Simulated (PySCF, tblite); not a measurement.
# C4H10BN3O2: geometry, infrared bands and NMR shifts

Aim: predict the infrared bands and NMR shifts of C4H10BN3O2 (`CNB(N)NC(=O)CC=O`).

The runs use tblite 0.8.0 and PySCF 2.14.0, with density-fitted response routines of our own; the level of theory stands in each step. All values are computed, except where a source is named. Atoms count from 0, in the outputs and in this text.

### Step 1. The starting structure

20 atoms, charge 0, multiplicity 1; geometry from: force field or distance geometry start.

Bonds of the start (Å): C0–N1 1.46, N1–B2 1.51, B2–N3 1.49, B2–N4 1.53, N4–C5 1.45, C5–O6 1.27, C5–C7 1.47, C7–C8 1.46, C8–O9 1.21, C0–H10 1.12, C0–H11 1.13, C0–H12 1.09, N1–H13 1.04, N3–H14 1.03, N3–H15 1.04, N4–H16 1.05, C7–H17 1.13, C7–H18 1.12, C8–H19 1.10.

### Step 2. Geometry optimisation with GFN2-xTB

What the job is given:

```
{"job": {"kind": "relax", "xc": "GFN2-xTB", "basis": "xTB"}, "charge": 0, "multiplicity": 1}
C      3.111400     0.871900    -0.531900
N      2.075000     0.721700     0.490200
B      1.052500    -0.192700    -0.145900
N      1.553400    -1.525800    -0.594900
N     -0.415100     0.152200     0.108700
C     -1.495200    -0.626700    -0.459700
O     -1.121000    -1.613200    -1.174100
C     -2.902800    -0.290200    -0.210900
C     -3.138700     0.877500     0.632200
O     -2.286000     1.576700     1.134900
H      3.472000    -0.157300    -0.801000
H      2.627500     1.363400    -1.430400
H      3.872600     1.539400    -0.139100
H      2.443800     0.375900     1.393900
H      1.709600    -1.613900    -1.608600
H      1.146100    -2.342200    -0.102900
H     -0.633200     0.987700     0.702500
H     -3.455400    -0.115500    -1.186500
H     -3.446600    -1.162500     0.244100
H     -4.175200     1.184400     0.857200
```

Run with:

```console
$ OMP_NUM_THREADS=1 python probes_run.py task.json out
```

This one command runs all jobs of the session in turn.

Standard output:

```text
step      E/eV     max force
  0    -864.47926    5.790
  1    -864.98878    3.900
  2    -865.25486    1.573
  3    -865.40022    1.035
  4    -865.48385    0.687
  5    -865.52529    0.763
  6    -865.58941    0.775
  7    -865.64379    0.522
  8    -865.69295    0.593
  9    -865.73130    0.565
 10    -865.76856    0.504
 11    -865.80516    0.420
 12    -865.84603    0.493
 13    -865.90384    0.585
 14    -865.98424    0.853
 15    -866.06951    0.903
 16    -866.15451    1.083
 17    -866.21877    2.212
 18    -866.31496    1.259
 19    -866.39715    1.096
 20    -866.47274    0.683
 21    -866.55965    1.007
 22    -866.60056    0.729
 23    -866.65245    0.605
 24    -866.67900    0.421
 25    -866.70560    0.496
 26    -866.73385    0.366
 27    -866.74709    0.263
 28    -866.75697    0.406
 29    -866.76420    0.271
 30    -866.77411    0.267
 31    -866.78600    0.245
 32    -866.79360    0.240
 33    -866.80376    0.201
 34    -866.81213    0.232
 35    -866.82021    0.239
 36    -866.82688    0.193
 37    -866.83308    0.202
 38    -866.83991    0.269
 39    -866.84787    0.329
 40    -866.85563    0.315
 41    -866.86165    0.266
 42    -866.86662    0.199
 43    -866.87066    0.156
 44    -866.87469    0.119
 45    -866.87738    0.113
 46    -866.88101    0.136
 47    -866.88520    0.175
 48    -866.89025    0.206
 49    -866.89466    0.190
 50    -866.89842    0.137
 51    -866.90219    0.122
 52    -866.90586    0.110
 53    -866.90932    0.144
 54    -866.91262    0.131
 55    -866.91550    0.117
 56    -866.91817    0.125
 57    -866.92061    0.158
 58    -866.92276    0.101
 59    -866.92478    0.090
 60    -866.92729    0.107
 61    -866.92915    0.093
 62    -866.93118    0.082
 63    -866.93257    0.082
 64    -866.93384    0.080
 65    -866.93504    0.078
 66    -866.93629    0.069
 67    -866.93756    0.071
 68    -866.93884    0.090
 69    -866.94001    0.086
 70    -866.94093    0.103
 71    -866.94192    0.086
 72    -866.94325    0.075
 73    -866.94514    0.099
 74    -866.94672    0.104
 75    -866.94793    0.100
 76    -866.94893    0.113
 77    -866.95029    0.091
 78    -866.95229    0.125
 79    -866.95430    0.104
 80    -866.95585    0.127
 81    -866.95703    0.082
 82    -866.95842    0.090
 83    -866.96044    0.089
 84    -866.96178    0.069
 85    -866.96288    0.084
 86    -866.96398    0.094
 87    -866.96551    0.098
 88    -866.96713    0.084
 89    -866.96839    0.092
 90    -866.96923    0.075
 91    -866.96983    0.118
 92    -866.97069    0.070
 93    -866.97167    0.058
 94    -866.97217    0.057
 95    -866.97256    0.042
 96    -866.97305    0.051
 97    -866.97372    0.071
 98    -866.97453    0.103
 99    -866.97569    0.122
100    -866.97740    0.114
101    -866.97921    0.110
102    -866.98054    0.127
103    -866.98181    0.149
104    -866.98330    0.162
105    -866.98646    0.166
106    -866.99223    0.264
107    -866.99879    0.295
108    -866.99031    0.948
109    -867.00670    0.101
110    -867.00868    0.092
111    -867.01109    0.214
112    -867.01253    0.158
113    -867.01445    0.133
114    -867.01733    0.126
115    -867.02044    0.174
116    -867.02359    0.298
117    -867.02760    0.225
118    -867.03201    0.153
119    -867.03405    0.185
120    -867.03538    0.091
121    -867.03650    0.090
122    -867.03736    0.073
123    -867.03817    0.070
124    -867.03909    0.050
125    -867.03952    0.060
126    -867.04004    0.051
127    -867.04067    0.053
128    -867.04129    0.046
129    -867.04173    0.041
130    -867.04205    0.044
131    -867.04242    0.044
132    -867.04296    0.058
133    -867.04365    0.063
134    -867.04438    0.056
135    -867.04504    0.055
136    -867.04569    0.079
137    -867.04635    0.055
138    -867.04707    0.058
139    -867.04769    0.069
140    -867.04832    0.070
141    -867.04903    0.076
142    -867.04986    0.066
143    -867.05057    0.063
144    -867.05105    0.050
145    -867.05136    0.045
146    -867.05170    0.081
147    -867.05208    0.075
148    -867.05250    0.074
149    -867.05299    0.086
150    -867.05373    0.063
151    -867.05480    0.080
152    -867.05597    0.085
153    -867.05697    0.083
154    -867.05784    0.069
155    -867.05855    0.072
156    -867.05926    0.062
157    -867.05994    0.061
158    -867.06053    0.056
159    -867.06109    0.061
160    -867.06154    0.038
161    -867.06180    0.044
162    -867.06191    0.019
163    -867.06197    0.017
164    -867.06204    0.016
165    -867.06209    0.013
166    -867.06214    0.016
167    -867.06218    0.017
168    -867.06222    0.016
169    -867.06227    0.019
170    -867.06234    0.017
171    -867.06244    0.023
172    -867.06255    0.022
173    -867.06267    0.022
174    -867.06281    0.031
175    -867.06296    0.030
176    -867.06312    0.026
177    -867.06324    0.019
178    -867.06330    0.011
179    -867.06333    0.010
180    -867.06335    0.011
181    -867.06338    0.011
182    -867.06340    0.013
183    -867.06342    0.010
184    -867.06344    0.010
```

Relaxation path: (not every step is listed)

| step | energy from step 0 (eV) | largest force (eV/Å) |
| --- | --- | --- |
| 0 | 0.0000 | 5.7896 |
| 1 | -0.5095 | 3.8997 |
| 2 | -0.7756 | 1.5729 |
| 3 | -0.9210 | 1.0346 |
| 4 | -1.0046 | 0.6869 |
| 5 | -1.0460 | 0.7628 |
| 6 | -1.1102 | 0.7745 |
| 7 | -1.1645 | 0.5223 |
| 8 | -1.2137 | 0.5927 |
| 25 | -2.2263 | 0.4961 |
| 42 | -2.3874 | 0.1989 |
| 59 | -2.4455 | 0.0900 |
| 76 | -2.4697 | 0.1125 |
| 93 | -2.4924 | 0.0581 |
| 110 | -2.5294 | 0.0919 |
| 127 | -2.5614 | 0.0525 |
| 144 | -2.5718 | 0.0498 |
| 161 | -2.5825 | 0.0437 |
| 178 | -2.5840 | 0.0114 |
| 179 | -2.5841 | 0.0102 |
| 180 | -2.5841 | 0.0106 |
| 181 | -2.5841 | 0.0114 |
| 182 | -2.5841 | 0.0125 |
| 183 | -2.5842 | 0.0105 |
| 184 | -2.5842 | 0.0100 |

Close pairs (by a distance rule), those that changed most:

| bond | before (Å) | after (Å) | change (Å) |
| --- | --- | --- | --- |
| N4–C5 | 1.448 | 1.337 | -0.110 |
| N1–B2 | 1.512 | 1.406 | -0.106 |
| B2–N3 | 1.493 | 1.394 | -0.100 |
| C5–C7 | 1.468 | 1.558 | +0.090 |
| C5–O6 | 1.274 | 1.211 | -0.063 |
| B2–N4 | 1.529 | 1.474 | -0.055 |
| C7–H17 | 1.135 | 1.091 | -0.044 |
| C0–H11 | 1.133 | 1.094 | -0.039 |

The final coordinates are the input of the step that follows.

### Step 3. Vibrational analysis with GFN2-xTB

What the job is given:

```
{"job": {"kind": "ir", "xc": "GFN2-xTB", "basis": "xTB"}, "charge": 0, "multiplicity": 1}
C      3.253412     0.824053    -0.331533
N      1.811205     0.824390    -0.295605
B      0.936746    -0.268769    -0.427716
N      1.321987    -1.586710    -0.666048
N     -0.500317     0.040951    -0.314944
C     -1.522887    -0.820768    -0.341118
O     -1.451567    -2.021254    -0.486974
C     -2.916081    -0.140390    -0.184108
C     -2.915464     0.665427     1.066696
O     -2.321749     1.706722     1.199624
H      3.609765    -0.156456    -0.636638
H      3.625645     1.563397    -1.046897
H      3.676007     1.055379     0.652430
H      1.430412     1.733888    -0.088237
H      2.266653    -1.910966    -0.746133
H      0.623184    -2.306497    -0.736740
H     -0.753502     1.001124    -0.120482
H     -3.037119     0.507881    -1.053540
H     -3.676949    -0.917219    -0.177546
H     -3.464530     0.216495     1.913080
```

Standard output:

```text
mode    cm-1     km/mol
  1      46.4      2.35
  2      55.9      0.29
  3      66.9      1.28
  4      81.0      7.45
  5     101.3     13.49
  6     137.4     14.31
  7     149.8      3.25
  8     212.6      1.17
  9     255.5      4.12
 10     314.8      5.42
 11     341.5      1.50
 12     395.9    133.73
 13     469.0      6.29
 14     491.7      4.72
 15     510.6      5.13
 16     523.3     11.14
 17     562.2    158.21
 18     592.3     41.95
 19     644.7     47.11
 20     686.2    127.67
 21     818.5      1.62
 22     836.8     67.33
 23     854.9     53.05
 24     942.9     31.52
 25     976.3     13.67
 26    1020.2    124.12
 27    1073.8     24.76
 28    1097.5     30.62
 29    1113.9      0.35
 30    1114.5      8.79
 31    1179.3    220.24
 32    1222.5     98.95
 33    1248.2     15.87
 34    1366.4    241.14
 35    1373.0     51.83
 36    1407.0    369.79
 37    1417.0     13.24
 38    1438.5      7.34
 39    1468.9    209.89
 40    1482.9      7.67
 41    1497.0     22.71
 42    1531.8    372.52
 43    1744.6    297.98
 44    1766.7    610.32
 45    2801.2    113.85
 46    2915.0     62.08
 47    2949.1     78.49
 48    2985.0      5.95
 49    3041.0     17.31
 50    3041.1     17.39
 51    3404.4     16.42
 52    3467.5      5.47
 53    3496.9     36.72
 54    3568.2      1.42
```

Which atoms move in the most intense modes:

| cm⁻¹ | km/mol | atoms |
| --- | --- | --- |
| 562 | 158.2 | H15 48 %, H13 24 % |
| 1179 | 220.2 | H18 30 %, H16 22 %, N4 12 %, C7 12 % |
| 1366 | 241.1 | H19 39 %, B2 15 %, H13 11 % |
| 1407 | 369.8 | H16 23 %, N4 20 %, H11 11 %, H10 11 % |
| 1469 | 209.9 | B2 20 %, N1 18 %, H15 17 %, H14 12 % |
| 1532 | 372.5 | B2 28 %, N3 18 %, H14 17 %, H15 16 % |
| 1745 | 298.0 | C8 59 %, O9 38 % |
| 1767 | 610.3 | C5 65 %, O6 30 % |

### Step 4. Shielding tensors: PBE0/pcSseg-1

Same as in step 3 but for these lines:

```diff
@@ -1,2 +1,2 @@
-{"job": {"kind": "ir", "xc": "GFN2-xTB", "basis": "xTB"}, "charge": 0, "multiplicity": 1}
+{"job": {"kind": "nmr", "xc": "PBE0", "basis": "pcSseg-1"}, "charge": 0, "multiplicity": 1}
 C      3.253412     0.824053    -0.331533
```

Method: GIAO PBE0/pcSseg-1 NMR shielding, non-relativistic, gas phase.

Standard output:

```text
coarse grid: 16992 points
cycle   1  E = -497.1766286482  dE =  1.691e+00  |g| = 1.157e+00  |ddm| = 3.903e+00
cycle   2  E = -496.4032665886  dE =  7.734e-01  |g| = 2.317e+00  |ddm| = 2.790e+00
cycle   3  E = -497.4240836727  dE = -1.021e+00  |g| = 2.761e-01  |ddm| = 2.140e+00
cycle   4  E = -497.4391434375  dE = -1.506e-02  |g| = 9.641e-02  |ddm| = 2.570e-01
cycle   5  E = -497.4406885376  dE = -1.545e-03  |g| = 3.838e-02  |ddm| = 8.087e-02
cycle   6  E = -497.4409686675  dE = -2.801e-04  |g| = 1.245e-02  |ddm| = 3.435e-02
cycle   7  E = -497.4409955699  dE = -2.690e-05  |g| = 3.618e-03  |ddm| = 9.932e-03
cycle   8  E = -497.4409979983  dE = -2.428e-06  |g| = 7.642e-04  |ddm| = 2.815e-03
final grid: 165152 points
cycle   9  E = -497.5112066235  dE = -2.873e-05  |g| = 1.597e-02  |ddm| = 3.148e-02
cycle  10  E = -497.5110880182  dE =  1.186e-04  |g| = 2.985e-02  |ddm| = 2.920e-02
cycle  11  E = -497.5112545085  dE = -1.665e-04  |g| = 3.233e-03  |ddm| = 2.074e-02
cycle  12  E = -497.5112565673  dE = -2.059e-06  |g| = 2.705e-04  |ddm| = 2.222e-03
cycle  13  E = -497.5112565788  dE = -1.148e-08  |g| = 1.532e-04  |ddm| = 2.864e-04
cycle  14  E = -497.5112565836  dE = -4.809e-09  |g| = 3.695e-05  |ddm| = 1.161e-04
cycle  15  E = -497.5112565838  dE = -1.917e-10  |g| = 2.071e-05  |ddm| = 3.576e-05
converged SCF energy = -497.5112565838

GIAO shielding tensors (ppm)
atom      isotropic    diamagn.    paramagn.     s11        s22        s33       span
  0 C      156.780     240.236     -83.456    132.215    152.540    185.586     53.372
  1 N      211.168     326.532    -115.364    179.537    206.285    247.683     68.146
  2 B       81.745     198.811    -117.066     49.561     92.212    103.461     53.900
  3 N      215.409     320.494    -105.085    175.752    232.075    238.400     62.648
  4 N      125.292     335.075    -209.782      3.067    183.769    189.041    185.973
  5 C       20.625     246.536    -225.911    -70.246     46.122     85.997    156.243
  6 O      -95.223     402.718    -497.941   -395.918   -181.943    292.191    688.109
  7 C      127.741     256.789    -129.048    103.401    128.157    151.664     48.262
  8 C      -21.468     248.110    -269.579   -114.425    -52.326    102.346    216.771
  9 O     -358.327     405.317    -763.644   -994.331   -440.564    359.914   1354.244
 10 H       29.114      28.973       0.141     24.252     29.235     33.854      9.602
 11 H       28.895      26.403       2.492     23.669     26.854     36.164     12.495
 12 H       28.840      27.352       1.488     23.490     26.779     36.250     12.760
 13 H       30.519      37.247      -6.727     21.261     31.899     38.398     17.137
 14 H       29.756      32.855      -3.099     22.800     28.251     38.217     15.417
 15 H       26.826      34.563      -7.737     17.082     26.446     36.950     19.868
 16 H       25.587      38.915     -13.329     18.550     27.622     30.587     12.037
 17 H       28.466      30.393      -1.927     26.014     27.252     32.131      6.117
 18 H       28.209      30.061      -1.852     26.187     27.294     31.146      4.959
 19 H       21.455      27.032      -5.576     19.255     20.614     24.497      5.243
```

Wall time 86 s (1 thread of Arm Neoverse N1, shared host); peak memory 0.93 GiB.

The references, computed at this level on geometries of the same kind, shield at (ppm): ¹H TMS 31.72, ¹³C TMS 186.9, ¹⁵N NH3 267.7, ¹⁷O H2O 336.1, ¹¹B BF3·OEt2 100.1. Their shielding less the atom's gives the shift. The references are single molecules in the gas phase, so shifts against H2O, NH3, PH3, H3PO4 or CFCl3 are not on the usual liquid scales and can be off by tens of ppm. Atoms listed in one row are averaged.

| atoms | environment | σ (ppm) | δ (ppm) | δ scaled to CDCl3 |
| --- | --- | --- | --- | --- |
| C8 | aldehyde carbonyl carbon | -21.5 | 208.4 | 201.5 |
| C5 | amide carbonyl carbon | 20.6 | 166.3 | 160.4 |
| C7 | sp3 CH2 α to a carbonyl | 127.7 | 59.2 | 55.8 |
| C0 | methyl carbon bonded to N | 156.8 | 30.1 | 27.5 |
| H19 | hydrogen on an aldehyde carbonyl carbon | 21.46 | 10.26 | 9.78 |
| H16 | hydrogen on an amide-type nitrogen | 25.59 | 6.13 | – |
| H14, H15 | hydrogen on a nitrogen bonded to B | 28.29 | 3.43 | – |
| H17, H18 | hydrogen on an sp3 CH2 α to a carbonyl | 28.34 | 3.38 | 3.29 |
| H10, H11, H12 | hydrogen on a methyl carbon bonded to N | 28.95 | 2.77 | 2.71 |
| H13 | hydrogen on a nitrogen bonded to C, B | 30.52 | 1.20 | – |
| N4 | amide-type nitrogen | 125.3 | 142.4 | – |
| N1 | nitrogen bonded to C, B, H | 211.2 | 56.6 | – |
| N3 | nitrogen bonded to B, 2 H | 215.4 | 52.3 | – |
| B2 | boron bonded to 3 N | 81.7 | 18.3 | – |
| O9 | aldehyde oxygen | -358.3 | 694.4 | – |
| O6 | amide-type carbonyl oxygen | -95.2 | 431.3 | – |

The scaled column applies a straight-line fit of computed shieldings to shifts measured in CDCl3 (root-mean-square error 0.16 ppm for H, 1.9 ppm for C).

Charges from the same density, by scheme (e):

| atoms | Mulliken | IAO | Hirshfeld | ESP fit |
| --- | --- | --- | --- | --- |
| C0 | -0.08 | -0.29 | -0.06 | -0.12 |
| N1 | -0.57 | -0.44 | -0.20 | -0.56 |
| B2 | 0.55 | 0.34 | 0.19 | 0.69 |
| N3 | -0.49 | -0.61 | -0.27 | -1.03 |
| N4 | -0.50 | -0.41 | -0.16 | -0.82 |
| C5 | 0.39 | 0.45 | 0.19 | 0.86 |
| O6 | -0.43 | -0.49 | -0.26 | -0.60 |
| C7 | -0.25 | -0.38 | -0.09 | -0.51 |
| C8 | 0.23 | 0.27 | 0.14 | 0.54 |
| O9 | -0.37 | -0.40 | -0.22 | -0.49 |

Mayer bond orders: C0–N1 0.98, N1–B2 1.16, B2–N3 1.27, B2–N4 0.92, N4–C5 1.22, C5–O6 1.90, C5–C7 0.94, C7–C8 0.99, C8–O9 1.95.

The fields below are evaluated on a grid from the run's orbitals.

Frontier orbitals at PBE0/pcSseg-1, with the share of their density that lies nearest to each atom:

| orbital | energy (eV) | lies on |
| --- | --- | --- |
| HOMO | -6.58 | N1 46 %; N3 25 % |
| LUMO | -1.28 | C8 40 %; O9 28 %; H19 10 % |

ELF in a plane through or near 11 of the atoms.

Ten even steps from ' ' (0.00) to '@' (1.00):
```
                                                        
                                                        
                                                        
                                  ..::::..              
                    ..          ..==**++==::            
                  --@@@@++      --%%@@##++--..          
        ..::--..  ++@@@@**  ..  ..##%%##**++..          
        --**##====**@@%%::  %%%%--..--==++++::          
        ::++==--%%::::**..::%%@@##  ::##%%##..          
        ::**++==##**%%%%::##==++++..==******..          
      ..%%@@@@%%..::====++%%==++%%++@@--::%%@@**..      
      ::@@@@@@##    ==::..==++##--**%%**%%@@@@@@--      
        ==%%--  ..==##%%##..  ::**##--  ==@@@@@@::      
              --%%@@##**%%++  ####==##--  ..**::        
              ++@@%%**##@@%%  ##%%##%%**..              
              ..==--..==%%##  ==******==                
                      ..--::  ..::::..                  
                                                        
                                                        
                                                        
```
The map spans 12.8 Å across and 10.0 Å up, centred on the molecule. Atoms in the plane (x, y in Å): C0 (-3.3, 0.7), N1 (-1.9, 0.7), B2 (-0.9, -0.4), N4 (0.5, 0.0), C5 (1.5, -0.8), O6 (1.5, -2.0), C7 (2.9, -0.1), H10 (-3.6, -0.4), H13 (-1.5, 1.6), H16 (0.7, 1.0), H18 (3.7, -0.8).

On the surface of density 0.002 e/bohr³ the electrostatic potential runs from -1.69 V near O6 to 1.58 V near H13.

### Step 5. Results

| quantity | value |
| --- | --- |
| strongest single infrared mode (GFN2-xTB) | 1767 cm⁻¹, 610 km/mol |
| zero-point energy (GFN2-xTB) | 97.6 kcal/mol |
| ¹³C shifts against TMS (PBE0/pcSseg-1) | 208.4, 166.3, 59.2, 30.1 ppm |
| ¹H shifts against TMS (PBE0/pcSseg-1, means over atoms taken as alike) | 10.26, 6.13, 3.43, 3.38, 2.77, 1.20 ppm |
| ¹⁵N shifts against NH3 (PBE0/pcSseg-1) | 142.4, 56.6, 52.3 ppm |
| ¹¹B shifts against BF3·OEt2 (PBE0/pcSseg-1) | 18.3 ppm |
| ¹⁷O shifts against H2O (PBE0/pcSseg-1) | 694.4, 431.3 ppm |
| surface potential, least and greatest | -1.69 V and 1.58 V |

The optimisation took 184 steps and gained 2.584 eV; among the close pairs (by a distance rule), N4–C5 changed most, from 1.448 to 1.337 Å. No mode is imaginary among the 54: a minimum at this level. The strongest single mode, at 1767 cm⁻¹, moves mainly C5. Unscaled tight-binding wavenumbers are off by several per cent, some by more. Its intensities can rank the bands wrongly. At PBE0/pcSseg-1: The widest tensor belongs to O9: span 1354 ppm, with a paramagnetic part of -764 ppm. At PBE0/pcSseg-1, counted by nearest atom on the grid, the HOMO lies on N1 46 %; N3 25 %, the LUMO on C8 40 %; O9 28 %.
